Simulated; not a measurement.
**Th2Te3 (La2O3 type): equation of state and elastic constants**

One table from this session's results is given with a row withheld; the runs are named, their logs left out.

Method: DFT r²SCAN, scalar-relativistic, plane waves, PAW.

**Starting point**

The structure is trigonal, space group P-3m1 (No. 164). The conventional cell has a = 4.468 Å, b = 4.468 Å, c = 10.845 Å, α = 90.00°, β = 90.00°, γ = 120.00°. Th (site symmetry 3m) is surrounded by 6 Te at 3.13 to 3.18 Å. Te (site symmetry -3m) has 6 Th at 3.18 Å as nearest neighbours. Around Te (site symmetry 3m) lie 3 Th at 3.13 Å.

Coordinates:

```
CELL_PARAMETERS angstrom
4.46796 0.00000 0.00000
-2.23398 3.86937 0.00000
0.00000 0.00000 10.84525
ATOMIC_POSITIONS crystal
Th 0.33333 0.66667 0.17186
Th 0.66667 0.33333 0.82814
Te 0.00000 0.00000 0.00000
Te 0.33333 0.66667 0.66393
Te 0.66667 0.33333 0.33607
```

This cell comes from an earlier session at r²SCAN: 37.499 Å³/atom at 0.13 GPa, on a 8×8×4 mesh.

Volume factors to run: 0.980, 1.020, 0.960, 1.040, 1.070.

The first run:

The input, input.yaml:

```yaml
crystal:
  lattice:
    - [4.4379736578, 0.0, 0.0]
    - [-2.2189868289, 3.843397929, 0.0]
    - [0.0, 0.0, 10.7724614311]
  atoms:
    - { symbol: Th, position: [0.3333333333, 0.6666666667, 0.1718576075] }
    - { symbol: Th, position: [0.6666666667, 0.3333333333, 0.8281423925] }
    - { symbol: Te, position: [0.0, 0.0, 0.0] }
    - { symbol: Te, position: [0.3333333333, 0.6666666667, 0.6639306804] }
    - { symbol: Te, position: [0.6666666667, 0.3333333333, 0.3360693196] }
basis:
  ecutwfc: 500
  ecutrho_ratio: 4
kpoints:
  mp_grid: { grid: [8, 8, 4] }
hamiltonian:
  xc: r2scan
scf:
  occupations: { method: gaussian, width: 0.05 }
output:
  forces: true
  stress: true
  eigenvalues: true
relax:
  f_tol: 0.01
  max_steps: 40
  cell: { stress_tol: 0.1, fix: [volume] }
```

Steps of the session up to this table: At 0.980 of the relaxed volume; Volume × 1.020; At 0.960 of the relaxed volume; At 1.040 of the relaxed volume; Scaling the volume by 1.070.

One table of the session follows, with a row left open; its other results are not shown here.

It belongs to the step «The fit». 

```
volume (Å³/atom)  energy (meV/atom)  pressure (GPa)
          35.999               5.34            1.16
          36.749               1.45            0.56
          37.499               0.00            0.13
          38.249                  ?               ?
          38.999               1.60           -0.36
          40.124               4.43           -0.42
```

Estimate the missing values for volume (Å³/atom) = 38.249.

Worked estimate for «energy (meV/atom)». A straight line through the neighbours (37.499, 0.00) and (38.999, 1.60) gives 0.00 + (1.60 − 0.00) × (38.249 − 37.499) / (38.999 − 37.499) = 0.80; a parabola fitted to 4 rows on both sides gives 0.37.

The run gave: energy (meV/atom): 0.26; pressure (GPa): -0.20. In «energy (meV/atom)» the line misses by +0.54 and the parabola by +0.11.

Wall-clock times with 5 atoms in the input, where recorded: r2SCAN single point, 76 s; r2SCAN fixed-volume relaxation (5 runs), 2.3 to 3.3 min each; r2SCAN elastic-constant run, 20 min. They ran on 8 threads (processor not recorded). This isn't a like-for-like benchmark. The program was a development build.
